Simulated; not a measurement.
# LaP: how the settings move a single-point run

How sensitive is a single-point run of LaP to its settings? A reference run comes first, then six runs with altered input.

Computed with an electronic-structure code (reference: DFT, r2SCAN, plane waves, PAW, unless a step's input says otherwise).

### Step 1. The starting structure

The structure is cubic, space group Fm-3m (No. 225). The conventional cell has a = 6.075 Å, b = 6.075 Å, c = 6.075 Å, α = 90.00°, β = 90.00°, γ = 90.00°. Around La (site symmetry m-3m) lie 6 P at 3.04 Å. P (site symmetry m-3m) is surrounded by 6 La at 3.04 Å.

As a file:

```
La P
1.0
     0.00000    3.03744    3.03744
     3.03744    0.00000    3.03744
     3.03744    3.03744    0.00000
La P
1 1
Direct
  0.00000 0.00000 0.00000
  0.50000 0.50000 0.50000
```

### Step 2. Reference

Contents of input.yaml:

```yaml
crystal:
  lattice:
    - [0.0, 3.0374441023, 3.0374441023]
    - [3.0374441023, 0.0, 3.0374441023]
    - [3.0374441023, 3.0374441023, 0.0]
  atoms:
    - { symbol: La, position: [0.0, 0.0, 0.0] }
    - { symbol: P, position: [0.5, 0.5, 0.5] }
kpoints:
  mp_grid: { grid: [6, 6, 6] }
hamiltonian:
  xc: r2scan
scf:
  occupations: { method: fermi_dirac, width: 0.02 }
  n_extra_bands: 4
output:
  forces: true
  stress: true
  eigenvalues: true
```

Run with:

```sh
> dft run input.yaml --threads 4 --pin off --max-ram 3686MiB --backend cpu --events-out ev --progress --plain --runs-dir out
```

Standard output (excerpt; [...] marks lines left out):

```text
Warning: RAYON_NUM_THREADS=4 ignored (pool sized by the plan → 4); use --threads N
scf.n_extra_bands = 4 over 8 filled bands (N_el = 16.0): the run solves 12 bands
[...]
Pseudopotentials: kind: paw
Pseudopotential: La, paw, valence charge 11, recommended cutoff 500 eV (meta_gga), La.paw
Pseudopotential: P, paw, valence charge 5, recommended cutoff 500 eV (meta_gga), P.paw
Functional definition: r2SCAN
[...]
Crystal: 2 atoms, lattice volume = 56.047 Å³
Basis set: ecut = 500 eV, 1411 PW (Γ), exchange–correlation on 128×128×128 points (64 copies of the dense FFT grid, shifted against one another)
Bands: 12, of which v1, the nominal top of the filled ones, is band 8 counted from 1 (7 counted from 0)
Symmetry: 48 space group operations
Space group: Fm-3m (ITA 225), of the structure as read, at distance tolerance 3.8e-5 Å
k-points: 16 of 216
[...]
SCF iter   1: F=—  HF=-7027.452883 eV  |F-HF|=—  |Δ(HF+E_count)|=         —  Δρ=7.86e-3  dr2=6.66e-2  dr2_τ=7.64e-3  ethr=1.77e-3  ⟨swp⟩=5.4  Hψ=1072  notcnv=0
[...]
SCF iter   6: F=-7027.480617 eV  HF=-7027.480617 eV  |F-HF|=2.07e-9  |Δ(HF+E_count)|=   4.98e-7  Δρ=6.79e-6  dr2=3.38e-8  dr2_τ=1.98e-9  ethr=6.25e-10  ⟨swp⟩=5.8  Hψ=1251  notcnv=0
[...]
SCF converged after 6 iterations
Free energy (F): -7027.480617 eV
[...]
E sigma→0 (E₀):  -7027.480481 eV
Entropy (-TS):   -0.000273 eV (-0.137 meV/atom)
Fermi energy:    8.788589 eV
[...]
--- Forces (eV/Å), atoms counted from 1 ---
  atom   1  La    -0.00000000     0.00000000    -0.00000000
  atom   2  P      0.00000000     0.00000000     0.00000000
[...]
--- Stress (GPa, compression-positive) ---
       -0.011088       0.000000      -0.000000
       -0.000000      -0.011088       0.000000
       -0.000000       0.000000      -0.011088
  P = ⅓ Tr σ = -0.0111 GPa (-0.111 kbar)
--- Band table (eV; the first three rows and the last of 16) ---
  k-point 0: bands = ["-24.2559", "-7.3491", "-7.3491", "-7.3491", "-0.8603", "8.7359", "8.7359", "8.7359", "10.7043", "10.7043", "10.7043", "11.4879"]
[...]
```

It took 1.6 s on 4 threads of Arm Neoverse N1, shared host; peak memory 0.46 GiB.

### Step 3. Changed: dispersion rvv10

Edit input.yaml of step 2 so:

```diff
@@ -12,2 +12,3 @@
   xc: r2scan
+  dispersion: rvv10
 scf:
```

Run with:

```sh
> dft run input.yaml --threads 4 --pin off --max-ram 3686MiB --backend cpu --events-out ev --progress --plain --runs-dir out
```

Standard output (excerpt; [...] marks lines left out):

```text
Warning: RAYON_NUM_THREADS=4 ignored (pool sized by the plan → 4); use --threads N
scf.n_extra_bands = 4 over 8 filled bands (N_el = 16.0): the run solves 12 bands
[...]
Pseudopotentials: kind: paw
Pseudopotential: La, paw, valence charge 11, recommended cutoff 500 eV (meta_gga), La.paw
Pseudopotential: P, paw, valence charge 5, recommended cutoff 500 eV (meta_gga), P.paw
Functional definition: r2SCAN+rVV10
[...]
Crystal: 2 atoms, lattice volume = 56.047 Å³
Basis set: ecut = 500 eV, 1411 PW (Γ), exchange–correlation on 144×144×144 points (64 copies of the dense FFT grid, shifted against one another)
Bands: 12, of which v1, the nominal top of the filled ones, is band 8 counted from 1 (7 counted from 0)
Symmetry: 48 space group operations
Space group: Fm-3m (ITA 225), of the structure as read, at distance tolerance 3.8e-5 Å
k-points: 16 of 216
[...]
rVV10 density: all electrons in the spheres
[...]
SCF iter   1: F=—  HF=-7024.798418 eV  |F-HF|=—  |Δ(HF+E_count)|=         —  Δρ=7.68e-3  dr2=6.01e-2  dr2_τ=7.19e-3  ethr=1.77e-3  ⟨swp⟩=5.4  Hψ=1073  notcnv=0
[...]
SCF iter   6: F=-7024.825628 eV  HF=-7024.825628 eV  |F-HF|=2.03e-9  |Δ(HF+E_count)|=   7.16e-7  Δρ=6.31e-6  dr2=1.51e-8  dr2_τ=2.21e-9  ethr=6.25e-10  ⟨swp⟩=7.7  Hψ=1168  notcnv=0
[...]
SCF converged after 6 iterations
Free energy (F): -7024.825628 eV
[...]
E sigma→0 (E₀):  -7024.825404 eV
Entropy (-TS):   -0.000450 eV (-0.225 meV/atom)
Fermi energy:    8.758178 eV
[...]
--- Forces (eV/Å), atoms counted from 1 ---
  atom   1  La    -0.00000000     0.00000000    -0.00000000
  atom   2  P      0.00000000    -0.00000000     0.00000000
[...]
--- Stress (GPa, compression-positive) ---
       -0.808518       0.000000      -0.000000
        0.000000      -0.808518      -0.000000
        0.000000      -0.000000      -0.808518
  P = ⅓ Tr σ = -0.8085 GPa (-8.085 kbar)
--- Band table (eV; the first three rows and the last of 16) ---
  k-point 0: bands = ["-24.2455", "-7.3432", "-7.3432", "-7.3432", "-0.8827", "8.7219", "8.7219", "8.7219", "10.6700", "10.6700", "10.6700", "11.4694"]
[...]
```

Wall time 2.8 s (4 threads of Arm Neoverse N1, shared host); peak memory 0.54 GiB.

Changing the dispersion term moves the energy by +1.33 eV/atom, and the pressure goes from 0.0 to -0.8 GPa and the gap on the mesh goes from 0.11 to 0.07 eV. Cost: 2.8 s against 1.6 s.

### Step 4. Variant: mp_grid.grid [2, 2, 2]

Edit input.yaml of step 2 so:

```diff
@@ -9,3 +9,3 @@
 kpoints:
-  mp_grid: { grid: [6, 6, 6] }
+  mp_grid: { grid: [2, 2, 2] }
 hamiltonian:
```

Run with:

```sh
> dft run input.yaml --threads 4 --pin off --max-ram 3686MiB --backend cpu --events-out ev --progress --plain --runs-dir out
```

Standard output (excerpt; [...] marks lines left out):

```text
Warning: RAYON_NUM_THREADS=4 ignored (pool sized by the plan → 4); use --threads N
scf.n_extra_bands = 4 over 8 filled bands (N_el = 16.0): the run solves 12 bands
[...]
Pseudopotentials: kind: paw
Pseudopotential: La, paw, valence charge 11, recommended cutoff 500 eV (meta_gga), La.paw
Pseudopotential: P, paw, valence charge 5, recommended cutoff 500 eV (meta_gga), P.paw
Functional definition: r2SCAN
[...]
Crystal: 2 atoms, lattice volume = 56.047 Å³
Basis set: ecut = 500 eV, 1411 PW (Γ), exchange–correlation on 128×128×128 points (64 copies of the dense FFT grid, shifted against one another)
Bands: 12, of which v1, the nominal top of the filled ones, is band 8 counted from 1 (7 counted from 0)
Symmetry: 48 space group operations
Space group: Fm-3m (ITA 225), of the structure as read, at distance tolerance 3.8e-5 Å
k-points: 3 of 8
[...]
SCF iter   1: F=—  HF=-7026.571835 eV  |F-HF|=—  |Δ(HF+E_count)|=         —  Δρ=1.47e-2  dr2=2.89e-1  dr2_τ=1.46e-2  ethr=1.77e-3  ⟨swp⟩=5.3  Hψ=187  notcnv=0
[...]
SCF iter  10: F=-7026.595472 eV  HF=-7026.595472 eV  |F-HF|=1.06e-8  |Δ(HF+E_count)|=   1.40e-7  Δρ=3.62e-6  dr2=1.63e-8  dr2_τ=4.79e-10  ethr=6.25e-10  ⟨swp⟩=5.7  Hψ=211  notcnv=0
[...]
SCF converged after 10 iterations
Free energy (F): -7026.595472 eV
[...]
E sigma→0 (E₀):  -7026.585678 eV
Entropy (-TS):   -0.019587 eV (-9.794 meV/atom)
Fermi energy:    8.840754 eV
[...]
--- Forces (eV/Å), atoms counted from 1 ---
  atom   1  La     0.00000000    -0.00000000    -0.00000000
  atom   2  P      0.00000000    -0.00000000    -0.00000000
[...]
--- Stress (GPa, compression-positive) ---
        2.271614      -0.000000       0.000000
        0.000000       2.271614       0.000000
        0.000000      -0.000000       2.271614
  P = ⅓ Tr σ = 2.2716 GPa (22.716 kbar)
--- Band table (eV) ---
  k-point 0: bands = ["-24.1441", "-7.2698", "-7.2698", "-7.2698", "-0.7689", "8.8292", "8.8292", "8.8292", "10.7194", "10.7194", "10.7194", "11.5416"]
[...]
```

Wall time 1.2 s (4 threads of Arm Neoverse N1, shared host); peak memory 0.44 GiB.

Changing the k-point mesh moves the energy by +442.6 meV/atom, and the pressure goes from 0.0 to 2.3 GPa and the gap on the mesh goes from 0.11 to 0.02 eV. Sampling errors of the energy have no fixed sign. A gap read on a mesh depends on which points the mesh holds, and a coarse mesh shifts the density too.

### Step 5. Changed: occupations.method cold, occupations.width 0.001

Edit input.yaml of step 2 so:

```diff
@@ -13,3 +13,3 @@
 scf:
-  occupations: { method: fermi_dirac, width: 0.02 }
+  occupations: { method: cold, width: 0.001 }
   n_extra_bands: 4
```

Run with:

```sh
> dft run input.yaml --threads 4 --pin off --max-ram 3686MiB --backend cpu --events-out ev --progress --plain --runs-dir out
```

Standard output (excerpt; [...] marks lines left out):

```text
Warning: RAYON_NUM_THREADS=4 ignored (pool sized by the plan → 4); use --threads N
scf.n_extra_bands = 4 over 8 filled bands (N_el = 16.0): the run solves 12 bands
[...]
Pseudopotentials: kind: paw
Pseudopotential: La, paw, valence charge 11, recommended cutoff 500 eV (meta_gga), La.paw
Pseudopotential: P, paw, valence charge 5, recommended cutoff 500 eV (meta_gga), P.paw
Functional definition: r2SCAN
[...]
Crystal: 2 atoms, lattice volume = 56.047 Å³
Basis set: ecut = 500 eV, 1411 PW (Γ), exchange–correlation on 128×128×128 points (64 copies of the dense FFT grid, shifted against one another)
Bands: 12, of which v1, the nominal top of the filled ones, is band 8 counted from 1 (7 counted from 0)
Symmetry: 48 space group operations
Space group: Fm-3m (ITA 225), of the structure as read, at distance tolerance 3.8e-5 Å
k-points: 16 of 216
[...]
Free energy (F): -7027.480539 eV
[...]
E sigma→0 (E₀):  -7027.480539 eV
Fermi energy:    8.789919 eV
Step filling:    the computed levels leave a gap of 0.1043 eV = 104.3 smearing widths at the electron count; against every level under it full and every level over it empty, smearing changes F+E_penalty+E_count by +0.00e0 meV and its σ→0 estimate by +0.00e0 meV
[...]
--- Forces (eV/Å), atoms counted from 1 ---
  atom   1  La    -0.00000000     0.00000000     0.00000000
  atom   2  P      0.00000000    -0.00000000     0.00000000
[...]
--- Stress (GPa, compression-positive) ---
        0.001777       0.000000       0.000000
        0.000000       0.001777      -0.000000
       -0.000000      -0.000000       0.001777
  P = ⅓ Tr σ = 0.0018 GPa (0.018 kbar)
--- Band table (eV; the first three rows and the last of 16) ---
  k-point 0: bands = ["-24.2557", "-7.3491", "-7.3491", "-7.3491", "-0.8589", "8.7370", "8.7370", "8.7370", "10.7044", "10.7044", "10.7044", "11.4880"]
[...]
```

It took 1.7 s on 4 threads of Arm Neoverse N1, shared host; peak memory 0.46 GiB.

Changing the smearing leaves the energy as it was (0.0 meV/atom).

### Step 6. Changing settings: mixing.ndim 30

Edit input.yaml of step 2 so:

```diff
@@ -15,2 +15,4 @@
   n_extra_bands: 4
+  mixing: { ndim: 30 }
+  max_iter: 68
 output:
```

Run with:

```sh
> dft run input.yaml --threads 4 --pin off --max-ram 3686MiB --backend cpu --events-out ev --progress --plain --runs-dir out
```

Standard output (excerpt; [...] marks lines left out):

```text
Warning: RAYON_NUM_THREADS=4 ignored (pool sized by the plan → 4); use --threads N
scf.n_extra_bands = 4 over 8 filled bands (N_el = 16.0): the run solves 12 bands
[...]
Pseudopotentials: kind: paw
Pseudopotential: La, paw, valence charge 11, recommended cutoff 500 eV (meta_gga), La.paw
Pseudopotential: P, paw, valence charge 5, recommended cutoff 500 eV (meta_gga), P.paw
Functional definition: r2SCAN
[...]
Crystal: 2 atoms, lattice volume = 56.047 Å³
Basis set: ecut = 500 eV, 1411 PW (Γ), exchange–correlation on 128×128×128 points (64 copies of the dense FFT grid, shifted against one another)
Bands: 12, of which v1, the nominal top of the filled ones, is band 8 counted from 1 (7 counted from 0)
Symmetry: 48 space group operations
Space group: Fm-3m (ITA 225), of the structure as read, at distance tolerance 3.8e-5 Å
k-points: 16 of 216
[...]
SCF iter   1: F=—  HF=-7027.452883 eV  |F-HF|=—  |Δ(HF+E_count)|=         —  Δρ=7.86e-3  dr2=6.66e-2  dr2_τ=7.64e-3  ethr=1.77e-3  ⟨swp⟩=5.4  Hψ=1072  notcnv=0
[...]
SCF iter   6: F=-7027.480617 eV  HF=-7027.480617 eV  |F-HF|=2.07e-9  |Δ(HF+E_count)|=   4.98e-7  Δρ=6.79e-6  dr2=3.38e-8  dr2_τ=1.98e-9  ethr=6.25e-10  ⟨swp⟩=5.8  Hψ=1251  notcnv=0
[...]
SCF converged after 6 iterations
Free energy (F): -7027.480617 eV
[...]
E sigma→0 (E₀):  -7027.480481 eV
Entropy (-TS):   -0.000273 eV (-0.137 meV/atom)
Fermi energy:    8.788589 eV
[...]
--- Forces (eV/Å), atoms counted from 1 ---
  atom   1  La    -0.00000000     0.00000000    -0.00000000
  atom   2  P      0.00000000     0.00000000     0.00000000
[...]
--- Stress (GPa, compression-positive) ---
       -0.011088       0.000000      -0.000000
       -0.000000      -0.011088       0.000000
       -0.000000       0.000000      -0.011088
  P = ⅓ Tr σ = -0.0111 GPa (-0.111 kbar)
--- Band table (eV; the first three rows and the last of 16) ---
  k-point 0: bands = ["-24.2559", "-7.3491", "-7.3491", "-7.3491", "-0.8603", "8.7359", "8.7359", "8.7359", "10.7043", "10.7043", "10.7043", "11.4879"]
[...]
```

It took 1.6 s on 4 threads of Arm Neoverse N1, shared host; peak memory 0.46 GiB.

Energy and cycle count are those of the reference, so the change (mixing) left the result and the number of cycles as they were.

### Step 7. Changed: ecutwfc 900

Edit input.yaml of step 2 so:

```diff
@@ -19 +19,3 @@
   eigenvalues: true
+basis:
+  ecutwfc: 900
```

Run with:

```sh
> dft run input.yaml --threads 4 --pin off --max-ram 3686MiB --backend cpu --events-out ev --progress --plain --runs-dir out
```

Standard output (excerpt; [...] marks lines left out):

```text
Warning: RAYON_NUM_THREADS=4 ignored (pool sized by the plan → 4); use --threads N
scf.n_extra_bands = 4 over 8 filled bands (N_el = 16.0): the run solves 12 bands
[...]
Pseudopotentials: kind: paw
Pseudopotential: La, paw, valence charge 11, recommended cutoff 500 eV (meta_gga), La.paw
Pseudopotential: P, paw, valence charge 5, recommended cutoff 500 eV (meta_gga), P.paw
Functional definition: r2SCAN
[...]
Crystal: 2 atoms, lattice volume = 56.047 Å³
Basis set: ecut = 900 eV, 3479 PW (Γ), exchange–correlation on 180×180×180 points (64 copies of the dense FFT grid, shifted against one another)
Bands: 12, of which v1, the nominal top of the filled ones, is band 8 counted from 1 (7 counted from 0)
Symmetry: 48 space group operations
Space group: Fm-3m (ITA 225), of the structure as read, at distance tolerance 3.8e-5 Å
k-points: 16 of 216
[...]
SCF iter   1: F=—  HF=-7027.455566 eV  |F-HF|=—  |Δ(HF+E_count)|=         —  Δρ=7.91e-3  dr2=6.67e-2  dr2_τ=7.53e-3  ethr=1.77e-3  ⟨swp⟩=5.4  Hψ=1091  notcnv=0
[...]
SCF iter   6: F=-7027.483855 eV  HF=-7027.483855 eV  |F-HF|=1.11e-8  |Δ(HF+E_count)|=   2.94e-7  Δρ=6.34e-6  dr2=1.95e-8  dr2_τ=2.32e-9  ethr=6.25e-10  ⟨swp⟩=6.1  Hψ=1252  notcnv=0
[...]
SCF converged after 6 iterations
Free energy (F): -7027.483855 eV
[...]
E sigma→0 (E₀):  -7027.483719 eV
Entropy (-TS):   -0.000272 eV (-0.136 meV/atom)
Fermi energy:    8.788428 eV
[...]
--- Forces (eV/Å), atoms counted from 1 ---
  atom   1  La    -0.00000000     0.00000000    -0.00000000
  atom   2  P      0.00000000    -0.00000000    -0.00000000
[...]
--- Stress (GPa, compression-positive) ---
       -0.015776       0.000000       0.000000
        0.000000      -0.015776      -0.000000
       -0.000000      -0.000000      -0.015776
  P = ⅓ Tr σ = -0.0158 GPa (-0.158 kbar)
--- Band table (eV; the first three rows and the last of 16) ---
  k-point 0: bands = ["-24.2559", "-7.3494", "-7.3494", "-7.3494", "-0.8608", "8.7356", "8.7356", "8.7356", "10.7043", "10.7043", "10.7043", "11.4880"]
[...]
```

It took 3 s on 4 threads of Arm Neoverse N1, shared host; peak memory 0.78 GiB.

Changing the cutoff moves the energy by -1.6 meV/atom. More plane waves (900 against 500 eV) lower the energy, so the reference carries at least that much basis error. Cost: 3 s against 1.6 s.

### Step 8. Variant: preconditioner resta

Edit input.yaml of step 2 so:

```diff
@@ -15,2 +15,3 @@
   n_extra_bands: 4
+  mixing: { preconditioner: resta }
 output:
```

Run with:

```sh
> dft run input.yaml --threads 4 --pin off --max-ram 3686MiB --backend cpu --events-out ev --progress --plain --runs-dir out
```

Standard output (excerpt; [...] marks lines left out):

```text
Warning: RAYON_NUM_THREADS=4 ignored (pool sized by the plan → 4); use --threads N
scf.n_extra_bands = 4 over 8 filled bands (N_el = 16.0): the run solves 12 bands
[...]
Pseudopotentials: kind: paw
Pseudopotential: La, paw, valence charge 11, recommended cutoff 500 eV (meta_gga), La.paw
Pseudopotential: P, paw, valence charge 5, recommended cutoff 500 eV (meta_gga), P.paw
Functional definition: r2SCAN
[...]
Crystal: 2 atoms, lattice volume = 56.047 Å³
Basis set: ecut = 500 eV, 1411 PW (Γ), exchange–correlation on 128×128×128 points (64 copies of the dense FFT grid, shifted against one another)
Bands: 12, of which v1, the nominal top of the filled ones, is band 8 counted from 1 (7 counted from 0)
Symmetry: 48 space group operations
Space group: Fm-3m (ITA 225), of the structure as read, at distance tolerance 3.8e-5 Å
k-points: 16 of 216
[...]
SCF iter   1: F=—  HF=-7027.452883 eV  |F-HF|=—  |Δ(HF+E_count)|=         —  Δρ=7.86e-3  dr2=6.66e-2  dr2_τ=7.64e-3  ethr=1.77e-3  ⟨swp⟩=5.4  Hψ=1072  notcnv=0
[...]
SCF iter   6: F=-7027.480617 eV  HF=-7027.480617 eV  |F-HF|=1.90e-8  |Δ(HF+E_count)|=   1.50e-6  Δρ=7.09e-6  dr2=3.93e-8  dr2_τ=2.51e-9  ethr=6.25e-10  ⟨swp⟩=6.2  Hψ=1292  notcnv=0
[...]
SCF converged after 6 iterations
Free energy (F): -7027.480617 eV
[...]
E sigma→0 (E₀):  -7027.480481 eV
Entropy (-TS):   -0.000273 eV (-0.137 meV/atom)
Fermi energy:    8.788550 eV
[...]
--- Forces (eV/Å), atoms counted from 1 ---
  atom   1  La    -0.00000000     0.00000000    -0.00000000
  atom   2  P      0.00000000     0.00000000    -0.00000000
[...]
--- Stress (GPa, compression-positive) ---
       -0.011192       0.000000       0.000000
        0.000000      -0.011192       0.000000
        0.000000      -0.000000      -0.011192
  P = ⅓ Tr σ = -0.0112 GPa (-0.112 kbar)
--- Band table (eV; the first three rows and the last of 16) ---
  k-point 0: bands = ["-24.2561", "-7.3493", "-7.3493", "-7.3493", "-0.8603", "8.7359", "8.7359", "8.7359", "10.7043", "10.7043", "10.7043", "11.4879"]
[...]
```

Wall time 1.7 s (4 threads of Arm Neoverse N1, shared host); peak memory 0.46 GiB.

Energy and cycle count are those of the reference, so the change (mixing) left the result and the number of cycles as they were.

### Step 9. Comparison

| run | ending | energy change | pressure (GPa) | gap (eV) | force (eV/Å) | cycles | time |
| --- | --- | --- | --- | --- | --- | --- | --- |
| reference | converged | 0 | 0.0 | 0.11 | 0.00 | 6 | 1.6 s |
| 1: dispersion rvv10 | converged | +1.33 eV/atom (offset of the dispersion model) | -0.8 | 0.07 | 0.00 | 6 | 2.8 s |
| 2: mp_grid.grid [2, 2, 2] | converged | +442.6 meV/atom | 2.3 | 0.02 | 0.00 | 10 | 1.2 s |
| 3: occupations.method cold, occupations.width 0.001 | converged | 0.0 meV/atom (σ→0) | 0.0 | 0.10 | 0.00 | 6 | 1.7 s |
| 4: mixing.ndim 30 | converged | 0.0 meV/atom | 0.0 | 0.11 | 0.00 | 6 | 1.6 s |
| 5: ecutwfc 900 | converged | -1.6 meV/atom | 0.0 | 0.11 | 0.00 | 6 | 3 s |
| 6: preconditioner resta | converged | 0.0 meV/atom | 0.0 | 0.11 | 0.00 | 6 | 1.7 s |

Residual by cycle in the longest SCF loop of each run; runs are numbered as in the table. The quantity is the density residual dr2, in eV.

| cycle | reference | run 1 | run 2 | run 3 | run 4 | run 5 | run 6 |
| --- | --- | --- | --- | --- | --- | --- | --- |
| 1 | 0.0666 | 0.0601 | 0.289 | 0.0671 | 0.0666 | 0.0667 | 0.0666 |
| 2 | 0.00703 | 0.00599 | 0.627 | 0.00669 | 0.00703 | 0.00696 | 0.00755 |
| 3 | 9.1e-4 | 8.3e-4 | 0.0682 | 8.4e-4 | 9.1e-4 | 9.1e-4 | 3.3e-4 |
| 4 | 7.3e-5 | 7.2e-5 | 0.0625 | 6.8e-5 | 7.3e-5 | 7.2e-5 | 6.5e-5 |
| 5 | 2.5e-6 | 9.6e-7 | 0.0022 | 2.5e-6 | 2.5e-6 | 2.1e-6 | 4.1e-6 |
| 6 | 3.4e-8 | 1.5e-8 | 1.1e-4 | 3.2e-8 | 3.4e-8 | 1.9e-8 | 3.9e-8 |
| 7 | - | - | 1.3e-4 | - | - | - | - |
| 8 | - | - | 2.5e-5 | - | - | - | - |
| 9 | - | - | 1.7e-6 | - | - | - | - |
| 10 | - | - | 1.6e-8 | - | - | - | - |

**Reading.** Of the variants the dearest is «ecutwfc 900» (3 s), the cheapest «mp_grid.grid [2, 2, 2]» (1.2 s), on a shared host. The gap of the reference lacks spin-orbit coupling, though the cell holds La.
